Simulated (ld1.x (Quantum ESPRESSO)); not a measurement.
# Pseudopotential generation for Co: RRKJ, PBE

Do these settings give a usable potential? It is generated, then checked for transferability, scattering, ghosts and hardness.

Method: ld1.x (Quantum ESPRESSO) 7.5, PBE, scalar-relativistic.

## Step 1: The atom and the settings

Typed settings, in words:

```json
{
 "element": "cobalt (Co, Z = 27)",
 "type": "norm-conserving RRKJ (Kleinman–Bylander form)",
 "frozen core": "[Ar]",
 "valence charge": "9",
 "reference configuration": "3d7 4s2 4p0",
 "partial waves": "4p (bound, empty): rc 2.25 bohr; 3d (bound): rc 1.20 bohr; 4s (bound): rc 2.40 bohr",
 "local potential": "the s channel",
 "core correction": "a·sin(br)/r model core inside 1.10 bohr"
}
```

The nodes and maxima of the atom's own shells, from an earlier all-electron run, set the scale for the radii.

All-electron outer shells of the reference configuration (PBE, scalar-relativistic, ld1.x):

```csv
shell,level (eV),outermost node (bohr),outermost maximum (bohr)
3s,-102.40,0.31,0.66
3p,-65.64,0.28,0.68
3d,-8.20,–,0.66
4s,-5.47,0.96,2.32
4p,-1.28,1.05,3.25
```

## Step 2: Generation

The input, Co.in:

```
 &input
   title='Co', zed=27., rel=1, dft='PBE', iswitch=3,
   config='[Ar] 3d7 4s2 4p0',
   nld=3, rlderiv=2.60, eminld=-3.0, emaxld=5.0, deld=0.02
 /
 &inputp
   pseudotype=2, tm=.false., rho0=0.01, lloc=0,
   nlcc=.true., rcore=1.10,
   file_pseudopw='Co.UPF', file_wfcaegen='ae.wfc', file_wfcncgen='nc.wfc', file_beta='beta', file_chi='chi'
 /
3
4P  2  1   0.00   0.00  2.25  2.25  0.0
3D  3  2   7.00   0.00  1.20  1.20  0.0
4S  1  0   2.00   0.00  2.40  2.40  0.0
 &test
   configts(1)='3d7 4s2 4p0'
 /
```

Started as:

```console
$ ld1.x < Co.in > Co.out
```

Output in Co.out (without the banner and most projector matrices):

```text
     Program LD1 v.7.5
     --------------------------- All-electron run ----------------------------

     Co
     scalar relativistic calculation

     atomic number is 27.00
     dft =PBE   lsd =0 sic =0 latt =0  beta=0.20 tr2=1.0E-14
     Exchange-correlation= PBE
                           (   1   4   3   4   0   0   0)
     mesh =1193 r(mesh) =  99.89935 a.u. xmin = -7.00 dx = 0.01250
     1 Ry =  13.60569312 eV, c = 137.03599908

     n l     nl                  e(Ry)          e(Ha)          e(eV)
     1 0     1S 1( 2.00)      -558.0826      -279.0413     -7593.1006
     2 0     2S 1( 2.00)       -66.0755       -33.0378      -899.0036
     2 1     2P 1( 6.00)       -56.5897       -28.2948      -769.9416
     3 0     3S 1( 2.00)        -7.5266        -3.7633      -102.4044
     3 1     3P 1( 6.00)        -4.8242        -2.4121       -65.6364
     3 2     3D 1( 7.00)        -0.6030        -0.3015        -8.2040
     4 0     4S 1( 2.00)        -0.4020        -0.2010        -5.4697
     4 1     4P 1( 0.00)        -0.0938        -0.0469        -1.2766

     final scf error:  8.6E-15 reached in  32 iterations

     Etot =   -2786.294851 Ry,   -1393.147426 Ha,  -37909.472698 eV

     Ekin =    2822.267919 Ry,    1411.133959 Ha,   38398.911213 eV
     Encl =   -6674.713191 Ry,   -3337.356595 Ha,  -90814.099355 eV
     Eh   =    1184.776043 Ry,     592.388022 Ha,   16119.699266 eV
     Exc  =    -118.625623 Ry,     -59.312811 Ha,   -1613.983821 eV

     normalization and overlap integrals

     s(1S/1S) =  1.000000  <r> =   0.0562  <r2> =    0.0042  r(max) =   0.0366
     s(2S/2S) =  1.000000  <r> =   0.2555  <r2> =    0.0770  r(max) =   0.2131
     s(2P/2P) =  1.000000  <r> =   0.2250  <r2> =    0.0622  r(max) =   0.1723
     s(3S/3S) =  1.000000  <r> =   0.7736  <r2> =    0.6913  r(max) =   0.6648
     s(3P/3P) =  1.000000  <r> =   0.8160  <r2> =    0.7864  r(max) =   0.6816
     s(3D/3D) =  1.000000  <r> =   1.0711  <r2> =    1.5569  r(max) =   0.6648
     s(4S/4S) =  1.000000  <r> =   2.8937  <r2> =    9.7888  r(max) =   2.3202
     s(4P/4P) =  1.000000  <r> =   4.4224  <r2> =   23.7598  r(max) =   3.2517

     ------------------------ End of All-electron run ------------------------

     --------------------- Generating NC pseudopotential ---------------------

      Generating local pot.: lloc=0, matching radius rcloc =   2.4000

      Computing core charge for nlcc:

       r > 1.11 : true rho core
       r < 1.11 : rho core = a sin(br)/r    a=   8.45  b=   2.35

      Integrated core pseudo-charge :   5.49

      Wfc   4P  rcut= 2.235  Estimated cut-off energy=       34.00 Ry
      This function has    0 nodes for 0 < r <    2.235

      Wfc   3D  rcut= 1.196  Estimated cut-off energy=      163.11 Ry
      This function has    0 nodes for 0 < r <    1.196

     ------------------- End of pseudopotential generation -------------------

     [... the all-electron block is printed once more ...]


     Computing logarithmic derivative in   2.61283
     Computing logarithmic derivative in   2.61283
     Computing the partial wave expansion
       no projector for channel:   0
     R is outside the sphere for l=    1 j= 0.00
     R is outside the sphere for l=    2 j= 0.00

     ---------------------- Testing the pseudopotential ----------------------

     Co
     scalar relativistic calculation

     atomic number is 27.00   valence charge is  9.00
     dft =PBE   lsd =0 sic =0 latt =0  beta=0.20 tr2=1.0E-14
     mesh =1193 r(mesh) =  99.89935 xmin = -7.00 dx = 0.01250

     n l     nl             e AE (Ry)        e PS (Ry)    De AE-PS (Ry)
     3 2     3D   1( 7.00)       -0.60298       -0.60298        0.00000
     1 0     4S   1( 2.00)       -0.40202       -0.40202        0.00000
     2 1     4P   1( 0.00)       -0.09383       -0.09383       -0.00000

     eps = 2.8E-15  iter = 15

     Etot =   -2786.294851 Ry,   -1393.147426 Ha,  -37909.472698 eV
     Etotps =   -65.431467 Ry,     -32.715733 Ha,    -890.240456 eV

     Ekin =      90.947293 Ry,      45.473646 Ha,    1237.400958 eV
     Encl =     -87.696724 Ry,     -43.848362 Ha,   -1193.174719 eV
     Ehrt =      54.396304 Ry,      27.198152 Ha,     740.099423 eV
     Ecxc =     -21.582147 Ry,     -10.791074 Ha,    -293.640073 eV
     (Ecc =      -7.700860 Ry,      -3.850430 Ha,    -104.775540 eV)
     Epseu=    -101.496192 Ry,     -50.748096 Ha,   -1380.926044 eV

     ---------------------- End of pseudopotential test ----------------------
```

It took 1.1 s on 1 thread of Neoverse-V2, shared host. This counts the later configuration tests of the new file too.

All-electron and pseudo partial waves u(r) = r·R(r), from the program's wave files:

```
r (bohr)    4s AE   4s PS   3d AE   3d PS
   0.120   0.1193  0.0183  0.1210  0.0262
   0.240   0.1094  0.0374  0.4263  0.1809
   0.360  -0.0959  0.0580  0.7002  0.4766
   0.480  -0.2400  0.0810  0.8703  0.8008
   0.600  -0.2719  0.1072  0.9437  1.0138
   0.720  -0.2184  0.1374  0.9485  1.0589
   0.840  -0.1177  0.1726  0.9124  0.9850
   0.960   0.0013  0.2132  0.8555  0.8796
   1.080   0.1208  0.2594  0.7899  0.7924
   1.200   0.2312  0.3105  0.7225  0.7225
   1.320   0.3280  0.3653  0.6572  0.6572
   1.440   0.4098  0.4212  0.5957  0.5957
   1.560   0.4766  0.4753  0.5391  0.5391
   1.680   0.5296  0.5244  0.4874  0.4874
   1.800   0.5701  0.5655  0.4405  0.4405
   1.920   0.5997  0.5971  0.3982  0.3982
   2.040   0.6197  0.6188  0.3600  0.3600
   2.160   0.6316  0.6314  0.3257  0.3257
   2.280   0.6366  0.6366  0.2947  0.2947
   2.400   0.6357  0.6357  0.2668  0.2668
   2.520   0.6299  0.6299  0.2416  0.2416
   2.640   0.6200  0.6200  0.2189  0.2189
   2.760   0.6069  0.6069  0.1983  0.1983
   2.880   0.5911  0.5911  0.1797  0.1797
   3.000   0.5732  0.5732  0.1629  0.1629
   3.120   0.5538  0.5538  0.1477  0.1477
```

## Step 3: Transferability test

The input, Co.test.in:

```
 &input
   title='Co', zed=27., rel=1, dft='PBE', iswitch=2,
   config='[Ar] 3d7 4s2 4p0'
 /
 &test
   file_pseudo='Co.UPF', nconf=8,
   configts(1)='3d7 4s2 4p0',
   configts(2)='3d7 4s1 4p0',
   configts(3)='3d7 4s0 4p0',
   configts(4)='3d6 4s0 4p0',
   configts(5)='3d7 4s0 4p1',
   configts(6)='3d6 4s2 4p0',
   configts(7)='3d7 4s1 4p1',
   configts(8)='3d7 4s1.5 4p0'
 /
```

Started as:

```console
$ ld1.x < Co.test.in > Co.test.out
```

Co.test.out, the pseudopotential blocks, each with the warnings that came before it:

```text
     ---------------------- Testing the pseudopotential ----------------------

     Co
     scalar relativistic calculation

     atomic number is 27.00   valence charge is  9.00
     dft =PBE   lsd =0 sic =0 latt =0  beta=0.20 tr2=1.0E-14
     mesh =1193 r(mesh) =  99.89935 xmin = -7.00 dx = 0.01250

     n l     nl             e AE (Ry)        e PS (Ry)    De AE-PS (Ry)
     3 2     3D   1( 7.00)       -0.60298       -0.60298        0.00000
     1 0     4S   1( 2.00)       -0.40202       -0.40202        0.00000
     2 1     4P   1( 0.00)       -0.09383       -0.09383       -0.00000

     eps = 2.0E-15  iter = 17

     Etot =   -2786.294851 Ry,   -1393.147426 Ha,  -37909.472698 eV
     Etotps =   -65.431467 Ry,     -32.715734 Ha,    -890.240465 eV

     Ekin =      90.947293 Ry,      45.473647 Ha,    1237.400960 eV
     Encl =     -87.696724 Ry,     -43.848362 Ha,   -1193.174721 eV
     Ehrt =      54.396305 Ry,      27.198152 Ha,     740.099427 eV
     Ecxc =     -21.582147 Ry,     -10.791074 Ha,    -293.640075 eV
     (Ecc =      -7.700860 Ry,      -3.850430 Ha,    -104.775540 eV)
     Epseu=    -101.496193 Ry,     -50.748097 Ha,   -1380.926057 eV

     ---------------------- End of pseudopotential test ----------------------

     ---------------------- Testing the pseudopotential ----------------------

     Co
     scalar relativistic calculation

     atomic number is 27.00   valence charge is  9.00
     dft =PBE   lsd =0 sic =0 latt =0  beta=0.20 tr2=1.0E-14
     mesh =1193 r(mesh) =  99.89935 xmin = -7.00 dx = 0.01250

     n l     nl             e AE (Ry)        e PS (Ry)    De AE-PS (Ry)
     3 2     3D   1( 7.00)       -1.24646       -1.24223       -0.00423
     1 0     4S   1( 1.00)       -0.93803       -0.93919        0.00116
     2 1     4P   1( 0.00)       -0.54886       -0.54964        0.00077

     eps = 2.2E-16  iter = 12

     Etot =   -2785.631149 Ry,   -1392.815574 Ha,  -37900.442564 eV
     Etotps =   -64.767263 Ry,     -32.383631 Ha,    -881.203501 eV
     dEtot_ae =       0.663703 Ry
     dEtot_ps =       0.664205 Ry,   Delta E=      -0.000502 Ry

     Ekin =      91.751956 Ry,      45.875978 Ha,    1248.348955 eV
     Encl =     -81.635623 Ry,     -40.817812 Ha,   -1110.709241 eV
     Ehrt =      49.000333 Ry,      24.500167 Ha,     666.683494 eV
     Ecxc =     -21.219865 Ry,     -10.609933 Ha,    -288.710975 eV
     (Ecc =      -7.700860 Ry,      -3.850430 Ha,    -104.775540 eV)
     Epseu=    -102.664063 Ry,     -51.332031 Ha,   -1396.815735 eV

     ---------------------- End of pseudopotential test ----------------------

     ---------------------- Testing the pseudopotential ----------------------

     Co
     scalar relativistic calculation

     atomic number is 27.00   valence charge is  9.00
     dft =PBE   lsd =0 sic =0 latt =0  beta=0.20 tr2=1.0E-14
     mesh =1193 r(mesh) =  99.89935 xmin = -7.00 dx = 0.01250

     n l     nl             e AE (Ry)        e PS (Ry)    De AE-PS (Ry)
     3 2     3D   1( 7.00)       -1.98916       -1.98365       -0.00551  !
     1 0     4S   1( 0.00)       -1.53869       -1.54389        0.00520  !
     2 1     4P   1( 0.00)       -1.07841       -1.08223        0.00382

     eps = 9.6E-15  iter = 11

     Etot =   -2784.397424 Ry,   -1392.198712 Ha,  -37883.656885 eV
     Etotps =   -63.530627 Ry,     -31.765314 Ha,    -864.378218 eV
     dEtot_ae =       1.897427 Ry
     dEtot_ps =       1.900840 Ry,   Delta E=      -0.003413 Ry

     Ekin =      92.791469 Ry,      46.395735 Ha,    1262.492257 eV
     Encl =     -74.625698 Ry,     -37.312849 Ha,   -1015.334342 eV
     Ehrt =      43.402230 Ry,      21.701115 Ha,     590.517418 eV
     Ecxc =     -20.833618 Ry,     -10.416809 Ha,    -283.455810 eV
     (Ecc =      -7.700860 Ry,      -3.850430 Ha,    -104.775540 eV)
     Epseu=    -104.265011 Ry,     -52.132505 Ha,   -1418.597742 eV

     ---------------------- End of pseudopotential test ----------------------

     Warning: n=3, l=2 expected 0 nodes, found 1
     ---------------------- Testing the pseudopotential ----------------------

     Co
     scalar relativistic calculation

     atomic number is 27.00   valence charge is  9.00
     dft =PBE   lsd =0 sic =0 latt =0  beta=0.20 tr2=1.0E-14
     mesh =1193 r(mesh) =  99.89935 xmin = -7.00 dx = 0.01250

     n l     nl             e AE (Ry)        e PS (Ry)    De AE-PS (Ry)
     3 2     3D   1( 6.00)       -3.31966       -3.39642        0.07675  !
     1 0     4S   1( 0.00)       -2.38146       -2.39899        0.01754  !
     2 1     4P   1( 0.00)       -1.82341       -1.82345        0.00004

     eps = 4.2E-15  iter =  9

     Etot =   -2781.761040 Ry,   -1390.880520 Ha,  -37847.787048 eV
     Etotps =   -60.861964 Ry,     -30.430982 Ha,    -828.069201 eV
     dEtot_ae =       4.533812 Ry
     dEtot_ps =       4.569504 Ry,   Delta E=      -0.035692 Ry

     Ekin =      85.708018 Ry,      42.854009 Ha,    1166.116988 eV
     Encl =     -64.839708 Ry,     -32.419854 Ha,    -882.189175 eV
     Ehrt =      33.991272 Ry,      16.995636 Ha,     462.474813 eV
     Ecxc =     -19.401241 Ry,      -9.700621 Ha,    -263.967336 eV
     (Ecc =      -7.700860 Ry,      -3.850430 Ha,    -104.775540 eV)
     Epseu=     -96.320304 Ry,     -48.160152 Ha,   -1310.504493 eV

     ---------------------- End of pseudopotential test ----------------------

     ---------------------- Testing the pseudopotential ----------------------

     Co
     scalar relativistic calculation

     atomic number is 27.00   valence charge is  9.00
     dft =PBE   lsd =0 sic =0 latt =0  beta=0.20 tr2=1.0E-14
     mesh =1193 r(mesh) =  99.89935 xmin = -7.00 dx = 0.01250

     n l     nl             e AE (Ry)        e PS (Ry)    De AE-PS (Ry)
     3 2     3D   1( 7.00)       -1.35700       -1.35583       -0.00118
     1 0     4S   1( 0.00)       -1.00643       -1.00845        0.00202
     2 1     4P   1( 1.00)       -0.60637       -0.60728        0.00091

     eps = 3.2E-15  iter = 12

     Etot =   -2785.236570 Ry,   -1392.618285 Ha,  -37895.074046 eV
     Etotps =   -64.371935 Ry,     -32.185968 Ha,    -875.824794 eV
     dEtot_ae =       1.058281 Ry
     dEtot_ps =       1.059532 Ry,   Delta E=      -0.001251 Ry

     Ekin =      92.537831 Ry,      46.268916 Ha,    1259.041334 eV
     Encl =     -80.548812 Ry,     -40.274406 Ha,   -1095.922419 eV
     Ehrt =      48.113744 Ry,      24.056872 Ha,     654.620839 eV
     Ecxc =     -21.122321 Ry,     -10.561161 Ha,    -287.383820 eV
     (Ecc =      -7.700860 Ry,      -3.850430 Ha,    -104.775540 eV)
     Epseu=    -103.352377 Ry,     -51.676189 Ha,   -1406.180728 eV

     ---------------------- End of pseudopotential test ----------------------

     ---------------------- Testing the pseudopotential ----------------------

     Co
     scalar relativistic calculation

     atomic number is 27.00   valence charge is  9.00
     dft =PBE   lsd =0 sic =0 latt =0  beta=0.20 tr2=1.0E-14
     mesh =1193 r(mesh) =  99.89935 xmin = -7.00 dx = 0.01250

     n l     nl             e AE (Ry)        e PS (Ry)    De AE-PS (Ry)
     3 2     3D   1( 6.00)       -1.67487       -1.73211        0.05723  !
     1 0     4S   1( 2.00)       -1.06776       -1.06541       -0.00235
     2 1     4P   1( 0.00)       -0.63474       -0.62765       -0.00710  !

     eps = 4.3E-15  iter = 14

     Etot =   -2785.179005 Ry,   -1392.589502 Ha,  -37894.290832 eV
     Etotps =   -64.289495 Ry,     -32.144747 Ha,    -874.703136 eV
     dEtot_ae =       1.115847 Ry
     dEtot_ps =       1.141973 Ry,   Delta E=      -0.026126 Ry

     Ekin =      84.493453 Ry,      42.246726 Ha,    1149.591988 eV
     Encl =     -79.832221 Ry,     -39.916110 Ha,   -1086.172698 eV
     Ehrt =      45.533170 Ry,      22.766585 Ha,     619.510342 eV
     Ecxc =     -20.409459 Ry,     -10.204730 Ha,    -277.684837 eV
     (Ecc =      -7.700860 Ry,      -3.850430 Ha,    -104.775540 eV)
     Epseu=     -94.074438 Ry,     -47.037219 Ha,   -1279.947932 eV

     ---------------------- End of pseudopotential test ----------------------

     ---------------------- Testing the pseudopotential ----------------------

     Co
     scalar relativistic calculation

     atomic number is 27.00   valence charge is  9.00
     dft =PBE   lsd =0 sic =0 latt =0  beta=0.20 tr2=1.0E-14
     mesh =1193 r(mesh) =  99.89935 xmin = -7.00 dx = 0.01250

     n l     nl             e AE (Ry)        e PS (Ry)    De AE-PS (Ry)
     3 2     3D   1( 7.00)       -0.73593       -0.73586       -0.00007
     1 0     4S   1( 1.00)       -0.48673       -0.48708        0.00035
     2 1     4P   1( 1.00)       -0.15575       -0.15574       -0.00001

     eps = 3.5E-15  iter = 21

     Etot =   -2785.975082 Ry,   -1392.987541 Ha,  -37905.122020 eV
     Etotps =   -65.111506 Ry,     -32.555753 Ha,    -885.887165 eV
     dEtot_ae =       0.319769 Ry
     dEtot_ps =       0.319962 Ry,   Delta E=      -0.000193 Ry

     Ekin =      91.676147 Ry,      45.838074 Ha,    1247.317524 eV
     Encl =     -86.368553 Ry,     -43.184276 Ha,   -1175.104024 eV
     Ehrt =      53.270511 Ry,      26.635255 Ha,     724.782222 eV
     Ecxc =     -21.476332 Ry,     -10.738166 Ha,    -292.200379 eV
     (Ecc =      -7.700860 Ry,      -3.850430 Ha,    -104.775540 eV)
     Epseu=    -102.213279 Ry,     -51.106640 Ha,   -1390.682508 eV

     ---------------------- End of pseudopotential test ----------------------

     ---------------------- Testing the pseudopotential ----------------------

     Co
     scalar relativistic calculation

     atomic number is 27.00   valence charge is  9.00
     dft =PBE   lsd =0 sic =0 latt =0  beta=0.20 tr2=1.0E-14
     mesh =1193 r(mesh) =  99.89935 xmin = -7.00 dx = 0.01250

     n l     nl             e AE (Ry)        e PS (Ry)    De AE-PS (Ry)
     3 2     3D   1( 7.00)       -0.91071       -0.90854       -0.00218
     1 0     4S   1( 1.50)       -0.66067       -0.66103        0.00036
     2 1     4P   1( 0.00)       -0.30907       -0.30928        0.00022

     eps = 3.7E-15  iter = 14

     Etot =   -2786.030079 Ry,   -1393.015039 Ha,  -37905.870282 eV
     Etotps =   -65.166592 Ry,     -32.583296 Ha,    -886.636647 eV
     dEtot_ae =       0.264773 Ry
     dEtot_ps =       0.264876 Ry,   Delta E=      -0.000103 Ry

     Ekin =      91.314710 Ry,      45.657355 Ha,    1242.399922 eV
     Encl =     -84.802143 Ry,     -42.401072 Ha,   -1153.791940 eV
     Ehrt =      51.744850 Ry,      25.872425 Ha,     704.024546 eV
     Ecxc =     -21.405719 Ry,     -10.702860 Ha,    -291.239649 eV
     (Ecc =      -7.700860 Ry,      -3.850430 Ha,    -104.775540 eV)
     Epseu=    -102.018288 Ry,     -51.009144 Ha,   -1388.029525 eV

     ---------------------- End of pseudopotential test ----------------------
```

Excitation and ionisation energies from 3d7 4s2 4p0, with the error of the potential. A star marks tests that logged a warning.

| valence configuration | charge | ΔE all-electron (eV) | error AE − PS (meV) |
| --- | --- | --- | --- |
| 3d7 4s1 4p0 | +1 | 9.030 | -6.8 |
| 3d7 4s0 4p0 | +2 | 25.816 | -46 |
| 3d6 4s0 4p0 * | +3 | 61.686 | -486 |
| 3d7 4s0 4p1 | +1 | 14.399 | -17 |
| 3d6 4s2 4p0 | +1 | 15.182 | -355 |
| 3d7 4s1 4p1 | 0 | 4.351 | -2.6 |
| 3d7 4s1.5 4p0 | +0.5 | 3.602 | -1.4 |

## Step 4: Logarithmic derivatives

Taken from the files of the generation run. The phase is arctan(r·u′/u) with u = r·R, unwrapped, with energies in Ry. A pole is an energy at which the radial function vanishes at the test radius. The pseudo phase is shifted by a multiple of π to meet the all-electron one at the reference energy. Levels narrower than the energy grid can be missing from the poles. The last column is the largest difference on the grid between −1 and +1 Ry.

| channel | radius (bohr) | reference (Ry) | poles AE | poles PS | window around the reference with phases within 0.05 rad (Ry) | largest difference near zero (rad) |
| --- | --- | --- | --- | --- | --- | --- |
| s | 2.61 | -0.40 | 1.31 | 1.23 | below 2.4 | 0.009 |
| p | 2.61 | -0.09 | 2.32 | 2.29 | the whole range | 0.003 |
| d | 2.61 | -0.60 | -0.50, 4.09 | -0.50 | below 0.6 | 0.091 |

Phases (rad) along the scan:

```
E (Ry)    d AE    d PS    p AE    p PS
 -3.00   1.356   1.357   1.334   1.332
 -2.52   1.337   1.338   1.308   1.306
 -2.04   1.311   1.313   1.273   1.272
 -1.56   1.270   1.273   1.222   1.220
 -1.08   1.176   1.182   1.137   1.135
 -0.60  -1.161  -1.161   0.969   0.968
 -0.12  -1.838  -1.824   0.530   0.530
  0.36  -1.979  -1.946  -0.520  -0.522
  0.84  -2.189  -2.098  -1.159  -1.162
  1.32  -2.709  -2.395  -1.385  -1.389
  1.80  -3.735  -3.084  -1.496  -1.500
  2.28  -4.287  -3.908  -1.566  -1.569
  2.76  -4.497  -4.291  -1.620  -1.623
  3.24  -4.604  -4.462  -1.668  -1.673
  3.72  -4.672  -4.557  -1.720  -1.726
  4.20  -4.723  -4.617  -1.786  -1.793
  4.68  -4.768  -4.660  -1.887  -1.896
```

## Step 5: Plane-wave convergence, by spherical Bessel functions

A separate test, outside the generator: the pseudo-atom's Hamiltonian at the reference potential is diagonalised in spherical Bessel functions j_l(qr) that vanish at 20 bohr, with q² up to the cutoff.

All-electron valence levels (Ry): 4p -0.0938, 3d -0.6030, 4s -0.4020. The lowest levels of each channel (Ry) by cutoff; the last column sums, over occupied levels, occupation times the distance from the level at 400 Ry. A positive value at high cutoff is not a bound level.

```
cutoff (Ry)     p #1     d #1     s #1    f #1  Σ f·Δε (mRy)
          8  -0.0925   0.0604  -0.3990  0.1121        4650.3
         21  -0.0938   0.0604  -0.4017  0.1121        4644.6
         45  -0.0938   0.0594  -0.4020  0.1121        4637.2
         70  -0.0938  -0.3207  -0.4020  0.1121        1976.4
        120  -0.0938  -0.6021  -0.4020  0.1121           6.3
        180  -0.0938  -0.6030  -0.4020  0.1121           0.3
        230  -0.0938  -0.6030  -0.4020  0.1121           0.1
        400  -0.0938  -0.6030  -0.4020  0.1121           0.0
```

The sum stays within 10 mRy from 120 Ry and within 1 mRy from 180 Ry. The sum leaves out empty levels, which can need more. Ghost test: no level below the all-electron spectrum of its channel (p, d, s, f tested).

## Step 6: Outcome

| quantity | value |
| --- | --- |
| cutoffs for 10 and 1 mRy, occupied levels | 120 Ry and 180 Ry |
| bound ghosts | none found |
| largest test error (AE − PS) | -486 meV, for 3d6 4s0 4p0 (this test logged a warning) |
| largest phase difference near zero energy, channels read | 0.091 rad |

In words: By total energies transferability is poor: the largest error is 486 meV on 61.7 eV, for 3d6 4s0 4p0. That test lies far up in energy; among those under 40 eV, nearer to bonding, the largest error is 355 meV. It counts as hard, with 120 Ry needed at the looser tolerance. The slowest occupied level is 3d: taken alone it needs 120 Ry to come within 1 mRy, against 18 Ry for 4s. No bound ghost shows below the valence levels. Of the channels read, d scatters worst near zero energy, by up to 0.09 rad. These are tests on the free atom; a crystal test is still owed.
